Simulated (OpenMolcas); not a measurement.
**Ce³⁺ among point charges: CASSCF levels and susceptibility**

How does a field of 4 point charges split the states of Ce³⁺, and what χT follows?

Method: state-averaged CASSCF, spin-orbit coupling by RASSI with atomic mean-field integrals. Code: OpenMolcas 26.06.

## Step 1: What is computed

```
Species                           : Ce³⁺ (cerium, Z = 58, 55 electrons)
Basis                             : ANO-RCC-VTZP [8s7p5d3f2g1h], 104 functions
Scalar Hamiltonian                : DKH2, point nucleus
Inactive shells                   : 1s 2s 2p 3s 3p 3d 4s 4p 4d 5s 5p
Active space                      : 1 electron in 7 orbitals (4f)
Some configurations of this space : 4f
Orbitals                          : optimised for the highest spin of each parity, averaged over all roots
```

Outer shells as boxes (Hund's rule):

4f
```
4f [↑ ][  ][  ][  ][  ][  ][  ]
```

The ion sits among 4 point charges of -1.5 e arranged as a tetrahedron (Td), 2.95 Å from the ion.

The work runs as a chain of OpenMolcas steps in one folder; each step below is one input file. Labels, J, g values, rates, χT and fits are worked out afterwards by a script from the matrices that RASSI stores.

## Step 2: GATEWAY and SEWARD: basis and integrals

a.inp reads:

```
&GATEWAY
Coord
1

Ce 0.0 0.0 0.0
Basis=ANO-RCC-VTZP
Group=NoSym
NoMove
AngMom=0.0 0.0 0.0
AMFI
XField
4 Angstrom 0
1.703183 1.703183 1.703183 -1.500000
1.703183 -1.703183 -1.703183 -1.500000
-1.703183 1.703183 -1.703183 -1.500000
-1.703183 -1.703183 1.703183 -1.500000
&SEWARD
```

Command:

```sh
OMP_NUM_THREADS=1 MOLCAS_MEM=2252 MOLCAS_PROJECT=a pymolcas a.inp > a.log
```

Log:

```text
Basis set label: CE.ANO-RCC...8S7P5D3F2G1H.

      Electronic valence basis set:
      ------------------
      Associated Effective Charge  58.000000 au
      Associated Actual Charge     58.000000 au
      Nuclear Model: Point charge

      Shell  nPrim  nBasis  Cartesian Spherical Contaminant
         s      25       8        X
         p      22       7        X
         d      15       5                 X
         f      11       3                 X
         g       4       2                 X
         h       2       1                 X
                  Relativistic Douglas-Kroll-Hess integrals:
                    - DKH order of Hamiltonian: 2
                    - DKH order of Properties : 0
                  Atomic mean-field integrals
```

## Step 3: Reference wave functions, doublets, 7 roots

a.inp reads:

```
&RASSCF
FileOrb=start.orb
Symmetry=1
Spin=2
nActEl=1 0 0
Inactive=27
Ras2=7
CIRoot=7 7 1
SDav=7
CIMx=300
Iter=120 100
PrWF=0.3
OrbListing=Nothing
MaxOrb=0
>>> COPY $Project.JobIph JOB001
```

Command:

```sh
OMP_NUM_THREADS=1 MOLCAS_MEM=2252 MOLCAS_PROJECT=a pymolcas a.inp > a.log
```

start.orb holds the contracted functions of the basis, ordered by shell, or the orbitals of the step before.

Log:

```text
Wave function specifications:
      -----------------------------

      Number of closed shell electrons          54
      Number of electrons in active shells       1
      Max number of holes in RAS1 space          0
      Max nr of electrons in RAS3 space          0
      Number of inactive orbitals               27
      Number of active orbitals                  7
      Number of secondary orbitals              70
      Spin quantum number                      0.5
      State symmetry                             1
Orbital specifications:
      -----------------------

      Symmetry species                           1
                                                 a
      Frozen orbitals                            0
      Inactive orbitals                         27
      Active orbitals                            7
      RAS1 orbitals                              0
      RAS2 orbitals                              7
      RAS3 orbitals                              0
      Secondary orbitals                        70
      Deleted orbitals                           0
      Number of basis functions                104
      Number of CSFs                             7
      Number of root(s) required                 7
      Iter CI   SX   CI       RASSCF       Energy    max ROT     max BLB   max BLB  Level Ln srch  Step   QN
          iter iter root      energy       change     param      element    value   shift minimum  type update
 Nr of preliminary CI iterations:   1
      Total energies have been shifted. Add                -8000.00 au
        1   1   11    0  -855.25656712    0.00E+00  -6.56E-02   27  40 1  9.50E-02*  0.54   0.00    SX    NO
        2   1   10    0  -855.27804143   -2.15E-02*  5.58E-03   21  54 1  2.53E-02*  0.62   0.00    SX    NO
        3   1    9    0  -855.27976869   -1.73E-03* -2.70E-03   27  40 1  1.11E-02*  0.61   0.00    SX    NO
        4   1    9    0  -855.28000086   -2.32E-04*  1.20E-03   26  39 1  3.93E-03*  0.62   0.00    SX    NO
        5   1    8    0  -855.28004258   -4.17E-05*  9.28E-04   25  48 1  1.95E-03*  0.62   1.78    LS   YES
        6   1    8    0  -855.28005250   -9.92E-06*  3.02E-04   19  52 1 -9.98E-04*  0.62   1.01    QN   YES
        7   1    7    0  -855.28005471   -2.21E-06*  1.73E-04   25  48 1  3.08E-04*  0.62   1.12    QN   YES
        8   1    6    0  -855.28005510   -3.86E-07*  8.08E-05   27  40 1 -1.28E-04*  0.62   1.47    LS   YES
        9   1    5    0  -855.28005514   -4.35E-08*  1.50E-05   21  54 1  8.91E-05   0.62   1.00    QN   YES
       10   1    5    0  -855.28005515   -1.14E-08*  8.69E-06   23  56 1  1.22E-05   0.62   1.21    QN   YES
       11   1    4    0  -855.28005515   -7.46E-10  -1.88E-06   24  36 1 -2.10E-06   0.62   1.14    QN   YES
      Convergence after 11 iterations
       12   1    4    0  -855.28005515   -4.00E-11  -1.88E-06   22  55 1 -7.91E-07   0.62   1.14    QN   YES
      Natural orbitals and occupation numbers for root  1
      sym 1:   1.000000   0.000000   0.000000  -0.000000   0.000000   0.000000  -0.000000
      Natural orbitals and occupation numbers for root  2
      sym 1:   0.000000   0.000000   0.000000   1.000000   0.000000   0.000000   0.000000
      Natural orbitals and occupation numbers for root  3
      sym 1:   0.000000   0.000000   1.000000   0.000000   0.000000   0.000000   0.000000
::    RASSCF root number  1 Total energy:  -8855.28034840
::    RASSCF root number  2 Total energy:  -8855.28034840
::    RASSCF root number  3 Total energy:  -8855.28034840
::    RASSCF root number  4 Total energy:  -8855.27997571
::    RASSCF root number  5 Total energy:  -8855.27997571
::    RASSCF root number  6 Total energy:  -8855.27997571
::    RASSCF root number  7 Total energy:  -8855.27941374
```

## Step 4: RASSI: spin-orbit coupling between the states

a.inp reads:

```
&RASSI
NrOfJobIphs=1 7
1 2 3 4 5 6 7
IphNames
JOB001
EJob
SpinOrbit
DIPRint=1.0
SOCoupling=1000.0
Subsets=2
Property=9
'ANGMOM' 1 'ANGMOM' 2 'ANGMOM' 3 'MLTPL  1' 1 'MLTPL  1' 2 'MLTPL  1' 3
'AMFI' 1 'AMFI' 2 'AMFI' 3
SOProperty=3
'ANGMOM' 1 'ANGMOM' 2 'ANGMOM' 3
```

Log:

```text
SPIN-FREE ENERGIES:
  (Shifted by EMIN (a.u.) =      -8855.2803483991)

 SF State       Relative EMIN(au)   Rel lowest level(eV)    D:o, cm**(-1)      L_eff

     1             0.0000000000        0.0000000000              0.0000         3.0
     2             0.0000000000        0.0000000000              0.0000         3.0
     3             0.0000000000        0.0000000000              0.0000         3.0
     4             0.0003726901        0.0101414156             81.7960         3.0
     5             0.0003726901        0.0101414156             81.7960         3.0
     6             0.0003726901        0.0101414156             81.7960         3.0
     7             0.0009346543        0.0254332383            205.1329         3.0
     Dipole printing threshold changed to   1.00000000E+00

++ Dipole transition strengths (spin-free states):
   -----------------------------------------------
     for osc. strength at least  1.00000000E+00

  ( Max oscillator strength is only    3.0594791911975579E-008 )
--
Eigenvalues of complex Hamiltonian:
   -----------------------------------
  (Shifted by EMIN (a.u.) =      -8855.2803483991)

 SO State       Relative EMIN(au)   Rel lowest level(eV)    D:o, cm**(-1)     J-value

     1            -0.0061560504        0.0000000001              0.0000         1.9
     2            -0.0061560504        0.0000000000              0.0000         2.1
     3            -0.0061560504        0.0000000001              0.0000         1.8
     4            -0.0061560504        0.0000000000              0.0000         2.1
     5            -0.0056867378        0.0127706461            103.0022         2.0
     6            -0.0056867378        0.0127706461            103.0022         2.0
     7             0.0047136340        0.2957791802           2385.6200         2.8
     8             0.0047136340        0.2957791802           2385.6200         2.8
     9             0.0049582610        0.3024358201           2439.3094         2.7
    10             0.0049582610        0.3024358201           2439.3094         2.8
    11             0.0049582610        0.3024358201           2439.3094         2.8
    12             0.0049582610        0.3024358201           2439.3094         2.7
    13             0.0054214074        0.3150386758           2540.9583         2.8
    14             0.0054214074        0.3150386758           2540.9583         2.8
Weights of the five most important spin-orbit-free states for each spin-orbit state.

 SO State  Total energy (au)           Spin-free states, spin, and weights
 -------------------------------------------------------------------------------------------------------
    1        -0.006156       1 0.5  0.3021    3 0.5  0.1817    2 0.5  0.1744    5 0.5  0.1326    6 0.5  0.1120
    2        -0.006156       3 0.5  0.2669    2 0.5  0.2628    1 0.5  0.1285    4 0.5  0.1247    6 0.5  0.1231
    3        -0.006156       1 0.5  0.3173    3 0.5  0.1783    2 0.5  0.1625    5 0.5  0.1380    6 0.5  0.1036
    4        -0.006156       2 0.5  0.2779    3 0.5  0.2506    4 0.5  0.1336    1 0.5  0.1296    6 0.5  0.1171
    5        -0.005687       7 0.5  0.4039    4 0.5  0.1987    6 0.5  0.1987    5 0.5  0.1987    3 0.5  0.0000
    6        -0.005687       7 0.5  0.4039    4 0.5  0.1987    6 0.5  0.1987    5 0.5  0.1987    3 0.5  0.0000
    7         0.004714       2 0.5  0.3333    3 0.5  0.3333    1 0.5  0.3333    6 0.5  0.0000    5 0.5  0.0000
    8         0.004714       3 0.5  0.3333    2 0.5  0.3333    1 0.5  0.3333    6 0.5  0.0000    4 0.5  0.0000
    9         0.004958       4 0.5  0.2473    6 0.5  0.2284    5 0.5  0.1825    3 0.5  0.1336    2 0.5  0.1333
   10         0.004958       5 0.5  0.2645    6 0.5  0.2001    4 0.5  0.1936    1 0.5  0.1466    2 0.5  0.1009
   11         0.004958       5 0.5  0.2563    6 0.5  0.2104    4 0.5  0.1915    1 0.5  0.1529    2 0.5  0.0946
   12         0.004958       4 0.5  0.2452    6 0.5  0.2387    5 0.5  0.1743    3 0.5  0.1336    2 0.5  0.1270
```

These steps took 6.5 s in all on 1 thread of Arm Neoverse V2, shared host.

Spin-free states, with their symmetry labels:

```csv
state,degeneracy,E (cm-1),free-ion L (%)
2T2,3,0,F (100)
2T1,3,82,F (100)
2A1,1,205,F (100)
```

With spin-orbit coupling:

```csv
E (cm-1),Degeneracy,Label,2S+1,J,abs mJ (%),g
0.0,4,Γ8,2,2.50,1/2 (50),
103.0,2,Γ6,2,2.50,3/2 (83),1.46 1.46 1.46
2386,2,Γ7,2,3.50,1/2 (58),2.67 2.67 2.67
2439,4,Γ8,2,3.50,3/2 (37),
2541,2,Γ6,2,3.50,5/2 (75),3.46 3.46 3.46
```

Principal g values are given for doublets only; a zero marks a field direction without first-order Zeeman splitting.

Powder χT (cm³ K/mol): 0.50 at 2 K, 0.51 at 5 K, 0.53 at 10 K, 0.58 at 20 K, 0.68 at 50 K, 0.75 at 100 K, 0.78 at 150 K, 0.79 at 200 K, 0.80 at 250 K, 0.81 at 300 K.

Stevens parameters of the J = 5/2 multiplet, 103 cm⁻¹ wide (cm⁻¹): B40 = -2.860e-01, B44 = -1.431e+00.

## Step 5: What came out

| quantity | value |
| --- | --- |
| method | CASSCF |
| spin-free ground state | 2T2, 3-fold in its orbital part |
| first state of the same spin within the active space | 2T1 at 81.8 cm⁻¹ |
| lowest level | 4-fold Γ8 |
| next level | 103.0 cm⁻¹ |
| χT at 300 K | 0.81 cm³ K/mol |
| effective moment at 300 K | 2.54 μB |

The spin-free ground state (2T2) comes to 100 % from free-ion F terms and keeps the highest spin of the shell. This is an electrostatic model: the charges have no orbitals.
